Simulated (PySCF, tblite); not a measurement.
# C4H8BrFGe: geometry, infrared bands and NMR shifts

Aim: predict the infrared bands and NMR shifts of C4H8BrFGe (`F[C@@H](Br)[GeH2][CH]1CC1`).

The runs use tblite 0.8.0 and PySCF 2.14.0, with density-fitted response routines of our own; the level of theory stands in each step. All values are computed, except where a source is named. Atoms are numbered from 0 throughout.

### Step 1. The starting structure

15 atoms, charge 0, multiplicity 1; geometry from: force field or distance geometry start.

Bonds of the start (Å): F0–C1 1.37, C1–Br2 1.92, C1–Ge3 1.93, Ge3–C4 1.94, C4–C5 1.51, C5–C6 1.50, C6–C4 1.51, C1–H7 1.12, Ge3–H8 1.56, Ge3–H9 1.55, C4–H10 1.11, C5–H11 1.10, C5–H12 1.11, C6–H13 1.10, C6–H14 1.10.

### Step 2. Optimising the geometry with GFN2-xTB

The job: settings as JSON, then the geometry in Å.

```
{"job": {"kind": "relax", "xc": "GFN2-xTB", "basis": "xTB"}, "charge": 0, "multiplicity": 1}
F      2.968000     0.460300    -1.628700
C      2.491600     0.303300    -0.357800
Br     2.196900     1.948100     0.587100
Ge     0.855300    -0.717600    -0.419500
C     -0.684400     0.450300    -0.258200
C     -1.674500     0.235400     0.855800
C     -2.014300    -0.221200    -0.533200
H      3.244200    -0.272900     0.231500
H      0.908100    -1.761100     0.734100
H      0.723400    -1.505400    -1.749400
H     -0.543100     1.487600    -0.620700
H     -1.482000    -0.540500     1.617300
H     -2.211000     1.119100     1.258000
H     -2.807000     0.327200    -1.058900
H     -1.975700    -1.304700    -0.690400
```

Command:

```sh
$ OMP_NUM_THREADS=1 python probes_run.py task.json out
```

One launch serves the whole session: the jobs run in the order shown.

Output:

```text
step      E/eV     max force
  0    -634.72324    1.871
  1    -634.83738    0.988
  2    -634.89853    0.625
  3    -634.91517    0.406
  4    -634.92912    0.256
  5    -634.93757    0.323
  6    -634.94667    0.424
  7    -634.95334    0.348
  8    -634.95912    0.193
  9    -634.96423    0.185
 10    -634.96857    0.171
 11    -634.97172    0.174
 12    -634.97445    0.144
 13    -634.97700    0.171
 14    -634.97911    0.130
 15    -634.98075    0.111
 16    -634.98209    0.090
 17    -634.98321    0.103
 18    -634.98414    0.098
 19    -634.98504    0.097
 20    -634.98605    0.090
 21    -634.98708    0.078
 22    -634.98790    0.082
 23    -634.98844    0.057
 24    -634.98883    0.068
 25    -634.98918    0.056
 26    -634.98946    0.041
 27    -634.98968    0.036
 28    -634.98990    0.047
 29    -634.99019    0.060
 30    -634.99058    0.058
 31    -634.99100    0.075
 32    -634.99139    0.064
 33    -634.99180    0.048
 34    -634.99235    0.063
 35    -634.99319    0.075
 36    -634.99432    0.109
 37    -634.99558    0.095
 38    -634.99680    0.079
 39    -634.99797    0.086
 40    -634.99917    0.087
 41    -635.00027    0.087
 42    -635.00111    0.068
 43    -635.00182    0.065
 44    -635.00260    0.086
 45    -635.00361    0.117
 46    -635.00468    0.097
 47    -635.00549    0.087
 48    -635.00592    0.055
 49    -635.00641    0.081
 50    -635.00684    0.061
 51    -635.00769    0.044
 52    -635.00814    0.053
 53    -635.00888    0.062
 54    -635.00963    0.071
 55    -635.01062    0.082
 56    -635.01166    0.099
 57    -635.01268    0.100
 58    -635.01346    0.191
 59    -635.01493    0.103
 60    -635.01758    0.071
 61    -635.02051    0.065
 62    -635.02178    0.144
 63    -635.02289    0.071
 64    -635.02366    0.068
 65    -635.02479    0.058
 66    -635.02558    0.057
 67    -635.02657    0.054
 68    -635.02717    0.062
 69    -635.02762    0.061
 70    -635.02799    0.062
 71    -635.02842    0.047
 72    -635.02894    0.048
 73    -635.02942    0.073
 74    -635.02990    0.077
 75    -635.03045    0.059
 76    -635.03097    0.056
 77    -635.03137    0.058
 78    -635.03153    0.053
 79    -635.03195    0.049
 80    -635.03226    0.052
 81    -635.03281    0.037
 82    -635.03301    0.028
 83    -635.03323    0.030
 84    -635.03339    0.032
 85    -635.03368    0.045
 86    -635.03398    0.044
 87    -635.03426    0.032
 88    -635.03442    0.032
 89    -635.03455    0.031
 90    -635.03472    0.038
 91    -635.03496    0.050
 92    -635.03526    0.052
 93    -635.03552    0.036
 94    -635.03571    0.036
 95    -635.03587    0.043
 96    -635.03607    0.041
 97    -635.03629    0.034
 98    -635.03644    0.027
 99    -635.03653    0.023
100    -635.03661    0.028
101    -635.03672    0.029
102    -635.03688    0.041
103    -635.03709    0.044
104    -635.03726    0.028
105    -635.03737    0.022
106    -635.03744    0.020
107    -635.03751    0.023
108    -635.03758    0.024
109    -635.03766    0.024
110    -635.03779    0.029
111    -635.03802    0.038
112    -635.03844    0.046
113    -635.03907    0.052
114    -635.03967    0.055
115    -635.04009    0.058
116    -635.04033    0.059
117    -635.04065    0.050
118    -635.04112    0.046
119    -635.04223    0.051
120    -635.04269    0.052
121    -635.04316    0.039
122    -635.04343    0.036
123    -635.04361    0.036
124    -635.04376    0.029
125    -635.04389    0.021
126    -635.04397    0.024
127    -635.04405    0.024
128    -635.04414    0.022
129    -635.04425    0.031
130    -635.04437    0.032
131    -635.04450    0.037
132    -635.04463    0.033
133    -635.04475    0.021
134    -635.04484    0.019
135    -635.04491    0.026
136    -635.04497    0.024
137    -635.04501    0.015
138    -635.04504    0.013
139    -635.04508    0.013
140    -635.04511    0.017
141    -635.04515    0.017
142    -635.04518    0.011
143    -635.04520    0.006
```

Relaxation path: (not every step is listed)

| step | energy from step 0 (eV) | largest force (eV/Å) |
| --- | --- | --- |
| 0 | 0.0000 | 1.8712 |
| 1 | -0.1141 | 0.9884 |
| 2 | -0.1753 | 0.6252 |
| 3 | -0.1919 | 0.4063 |
| 4 | -0.2059 | 0.2563 |
| 5 | -0.2143 | 0.3233 |
| 6 | -0.2234 | 0.4240 |
| 7 | -0.2301 | 0.3481 |
| 8 | -0.2359 | 0.1927 |
| 21 | -0.2638 | 0.0779 |
| 34 | -0.2691 | 0.0632 |
| 47 | -0.2822 | 0.0873 |
| 60 | -0.2943 | 0.0712 |
| 73 | -0.3062 | 0.0735 |
| 86 | -0.3107 | 0.0440 |
| 99 | -0.3133 | 0.0233 |
| 112 | -0.3152 | 0.0462 |
| 125 | -0.3207 | 0.0215 |
| 138 | -0.3218 | 0.0130 |
| 139 | -0.3218 | 0.0127 |
| 140 | -0.3219 | 0.0169 |
| 141 | -0.3219 | 0.0173 |
| 142 | -0.3219 | 0.0115 |
| 143 | -0.3220 | 0.0063 |

Close pairs (by a distance rule), those that changed most:

| bond | before (Å) | after (Å) | change (Å) |
| --- | --- | --- | --- |
| C1–Ge3 | 1.930 | 2.007 | +0.078 |
| Ge3–H8 | 1.556 | 1.504 | -0.053 |
| Ge3–H9 | 1.551 | 1.508 | -0.044 |
| C1–Br2 | 1.920 | 1.954 | +0.034 |
| C5–H12 | 1.109 | 1.080 | -0.030 |
| C1–H7 | 1.116 | 1.092 | -0.024 |
| C4–H10 | 1.108 | 1.084 | -0.024 |
| C5–H11 | 1.104 | 1.081 | -0.023 |

The next job starts from the end point, and lists it.

### Step 3. Vibrational analysis with GFN2-xTB

The job: settings as JSON, then the geometry in Å.

```
{"job": {"kind": "ir", "xc": "GFN2-xTB", "basis": "xTB"}, "charge": 0, "multiplicity": 1}
F      2.510493     1.275211    -1.117874
C      2.420931     0.283604    -0.189117
Br     2.153866     1.097491     1.566683
Ge     0.827259    -0.868738    -0.590476
C     -0.764725     0.261815    -0.612029
C     -1.473487     0.565665     0.679403
C     -2.115065    -0.332652    -0.319777
H      3.392194    -0.214157    -0.149008
H      0.773295    -1.895244     0.506888
H      1.117676    -1.553994    -1.901814
H     -0.744074     1.059781    -1.345665
H     -1.093948     0.122802     1.590101
H     -1.875014     1.558149     0.818167
H     -2.962009     0.035628    -0.879203
H     -2.171804    -1.387371    -0.089502
```

Output:

```text
mode    cm-1     km/mol
  1      31.7      0.80
  2      44.1      0.15
  3      66.8      1.39
  4     104.5      0.51
  5     204.3      4.24
  6     215.5      2.09
  7     268.5     20.94
  8     308.4      5.10
  9     421.0     54.10
 10     507.1     10.17
 11     540.0     22.70
 12     601.2      5.45
 13     657.2     22.90
 14     670.1    241.47
 15     798.8    173.71
 16     806.9      5.24
 17     836.4     10.31
 18     956.3      0.85
 19     984.1     21.66
 20    1017.4     55.90
 21    1021.1     82.85
 22    1066.2      2.90
 23    1076.8      1.45
 24    1097.5      2.01
 25    1101.0     16.36
 26    1150.1      0.33
 27    1221.8      2.69
 28    1242.0     35.53
 29    1319.4      5.68
 30    1437.0      0.37
 31    1480.3      0.46
 32    1937.1    250.47
 33    2014.8    445.49
 34    2933.7     12.23
 35    3016.3     15.19
 36    3063.3     19.09
 37    3069.1     16.30
 38    3087.0     18.88
 39    3099.4     37.66
```

Which atoms move in the most intense modes:

| cm⁻¹ | km/mol | atoms |
| --- | --- | --- |
| 421 | 54.1 | H9 36 %, H8 29 %, Ge3 14 % |
| 670 | 241.5 | H8 55 %, H9 27 % |
| 799 | 173.7 | H8 48 %, H9 43 % |
| 1017 | 55.9 | C1 36 %, F0 25 % |
| 1021 | 82.8 | H10 18 %, C1 17 %, F0 11 %, H14 10 % |
| 1937 | 250.5 | H9 72 %, H8 27 % |
| 2015 | 445.5 | H8 71 %, H9 27 % |
| 3099 | 37.7 | H12 54 %, H13 27 % |

### Step 4. Shielding tensors: PBE0/pcSseg-1

Same as in step 3 but for these lines:

```diff
@@ -1,2 +1,2 @@
-{"job": {"kind": "ir", "xc": "GFN2-xTB", "basis": "xTB"}, "charge": 0, "multiplicity": 1}
+{"job": {"kind": "nmr", "xc": "PBE0", "basis": "pcSseg-1"}, "charge": 0, "multiplicity": 1}
 F      2.510493     1.275211    -1.117874
```

Level: GIAO PBE0/pcSseg-1 NMR shielding, non-relativistic, gas phase.

Output:

```text
coarse grid: 60544 points
cycle   1  E = -4906.7233431267  dE = -1.081e+00  |g| = 1.187e+00  |ddm| = 3.610e+00
cycle   2  E = -4906.6374582399  dE =  8.588e-02  |g| = 1.211e+00  |ddm| = 1.156e+00
cycle   3  E = -4906.8155385318  dE = -1.781e-01  |g| = 2.683e-01  |ddm| = 8.539e-01
cycle   4  E = -4906.8273384747  dE = -1.180e-02  |g| = 8.134e-02  |ddm| = 1.908e-01
cycle   5  E = -4906.8281997210  dE = -8.612e-04  |g| = 1.412e-02  |ddm| = 5.381e-02
cycle   6  E = -4906.8282331130  dE = -3.339e-05  |g| = 3.439e-03  |ddm| = 1.295e-02
cycle   7  E = -4906.8282356754  dE = -2.562e-06  |g| = 1.340e-03  |ddm| = 4.050e-03
final grid: 125528 points
cycle   8  E = -4906.8281835129  dE =  3.129e-07  |g| = 1.905e-03  |ddm| = 3.701e-03
cycle   9  E = -4906.8281825441  dE =  9.688e-07  |g| = 2.803e-03  |ddm| = 4.196e-03
cycle  10  E = -4906.8281842680  dE = -1.724e-06  |g| = 1.380e-04  |ddm| = 2.575e-03
cycle  11  E = -4906.8281842714  dE = -3.360e-09  |g| = 1.791e-05  |ddm| = 1.035e-04
cycle  12  E = -4906.8281842714  dE = -5.275e-11  |g| = 8.387e-06  |ddm| = 1.891e-05
converged SCF energy = -4906.8281842714

GIAO shielding tensors (ppm)
atom      isotropic    diamagn.    paramagn.     s11        s22        s33       span
  0 F      358.107     473.872    -115.765    281.222    321.534    471.565    190.344
  1 C       75.909     246.728    -170.819     31.360     73.941    122.427     91.067
  2 Br    2067.290    3123.762   -1056.472   1272.133   2070.948   2858.790   1586.657
  3 Ge    1430.063    2753.328   -1323.264   1351.469   1415.952   1522.768    171.299
  4 C      190.953     250.964     -60.011    158.869    184.933    229.057     70.188
  5 C      180.380     248.957     -68.577    147.868    178.418    214.855     66.987
  6 C      184.978     253.632     -68.654    156.409    178.413    220.112     63.703
  7 H       24.614      28.801      -4.187     20.992     24.290     28.559      7.567
  8 H       28.095      28.791      -0.696     22.073     23.381     38.832     16.758
  9 H       27.041      28.314      -1.273     19.790     21.925     39.409     19.618
 10 H       31.269      31.212       0.058     23.627     28.039     42.143     18.516
 11 H       30.775      30.446       0.329     25.025     28.827     38.473     13.447
 12 H       30.639      29.755       0.884     25.313     25.859     40.745     15.432
 13 H       30.955      29.879       1.077     24.619     26.337     41.911     17.292
 14 H       31.412      31.073       0.339     24.430     29.300     40.507     16.077
```

Run time: 71 s. Hardware: 1 thread of Arm Neoverse N1, shared host; peak memory 0.88 GiB.

The references, computed at this level on geometries of the same kind, shield at (ppm): 1H TMS 31.72, 13C TMS 186.9, 19F CFCl3 170.9, 73Ge GeMe4 1331, 79Br HBr 2622. Their shielding less the atom's gives the shift. The references are single molecules in the gas phase, so shifts against H2O, NH3, PH3, H3PO4 or CFCl3 are not on the usual liquid scales and can be off by tens of ppm.

| atoms | environment | σ (ppm) | δ (ppm) |
| --- | --- | --- | --- |
| C1 | sp3 CH bonded to Br and F and Ge | 75.9 | 111.0 |
| C5 | three-membered-ring carbon | 180.4 | 6.5 |
| C6 | three-membered-ring carbon | 185.0 | 1.9 |
| C4 | three-membered-ring carbon | 191.0 | -4.0 |
| H7 | hydrogen on an sp3 CH bonded to Br and F and Ge | 24.61 | 7.10 |
| H9 | hydrogen on a germanium bonded to 2 C | 27.04 | 4.68 |
| H8 | hydrogen on a germanium bonded to 2 C | 28.10 | 3.62 |
| H12 | hydrogen on a three-membered-ring carbon | 30.64 | 1.08 |
| H11 | hydrogen on a three-membered-ring carbon | 30.77 | 0.94 |
| H13 | hydrogen on a three-membered-ring carbon | 30.96 | 0.76 |
| H10 | hydrogen on a three-membered-ring carbon | 31.27 | 0.45 |
| H14 | hydrogen on a three-membered-ring carbon | 31.41 | 0.31 |
| F0 | fluorine on an sp3 carbon | 358.1 | -187.2 |
| Br2 | bromine bonded to C | 2067 | 555 |
| Ge3 | germanium bonded to 2 C, 2 H | 1430 | -99 |

The run also stored atomic charges by several schemes (e):

| atoms | Mulliken | IAO | Hirshfeld | ESP fit |
| --- | --- | --- | --- | --- |
| F0 | -0.29 | -0.29 | -0.10 | -0.07 |
| C1 | -0.04 | -0.10 | -0.01 | -0.37 |
| Br2 | -0.16 | -0.06 | -0.05 | -0.07 |
| Ge3 | 0.55 | 0.64 | 0.33 | 0.33 |
| C4 | -0.55 | -0.38 | -0.12 | -0.19 |
| C5 | -0.17 | -0.28 | -0.09 | -0.18 |
| C6 | -0.18 | -0.28 | -0.09 | -0.45 |

Mayer bond orders: F0–C1 0.88, C1–Br2 0.98, C1–Ge3 0.77, Ge3–C4 0.91, C4–C5 0.93, C5–C6 0.98, C6–C4 0.93.

Ring of atoms C4, C5, C6: NICS(0) -43.9, NICS(1) -8.3, NICS(1)zz -22.7 ppm (means of both faces).

In rings of three or four atoms NICS is ruled by the nearby σ bonds, so it says little on aromaticity.

### Step 5. Results

| quantity | value |
| --- | --- |
| strongest single infrared mode (GFN2-xTB) | 2015 cm⁻¹, 445 km/mol |
| zero-point energy (GFN2-xTB) | 65.0 kcal/mol |
| 13C shifts against TMS (PBE0/pcSseg-1) | 111.0, 6.5, 1.9, -4.0 ppm |
| 1H shifts against TMS (PBE0/pcSseg-1) | 7.10, 4.68, 3.62, 1.08, 0.94, 0.76, 0.45, 0.31 ppm |
| 19F shifts against CFCl3 (PBE0/pcSseg-1) | -187.2 ppm |
| 79Br shifts against HBr (PBE0/pcSseg-1) | 555 ppm |
| 73Ge shifts against GeMe4 (PBE0/pcSseg-1) | -99 ppm |

What this shows: Relaxing lowered the energy by 0.322 eV in 143 steps; the close pair that moved most is C1–Ge3, from 1.930 to 2.007 Å. All 39 modes are real, so the xTB geometry is a minimum. The strongest single mode, at 2015 cm⁻¹, moves mainly H8. GFN2-xTB is a fitted tight-binding method: band positions and strengths are rough. Its intensities can rank the bands wrongly. C1 stands next to heavy halogen, whose spin-orbit shielding this run leaves out, so the computed shift lies too far downfield, most of all for carbon beside Br or I. H7 (hydrogen on an sp3 CH bonded to Br and F and Ge) lies farthest downfield among hydrogen, at 7.10 ppm; its carbon carries Br and F, an electronegative neighbour. At PBE0/pcSseg-1: The largest span, 1587 ppm, is at Br2, where the paramagnetic term is -1056 ppm. Spin-orbit coupling is left out, which matters for shieldings and couplings at and beside the heavy atoms.
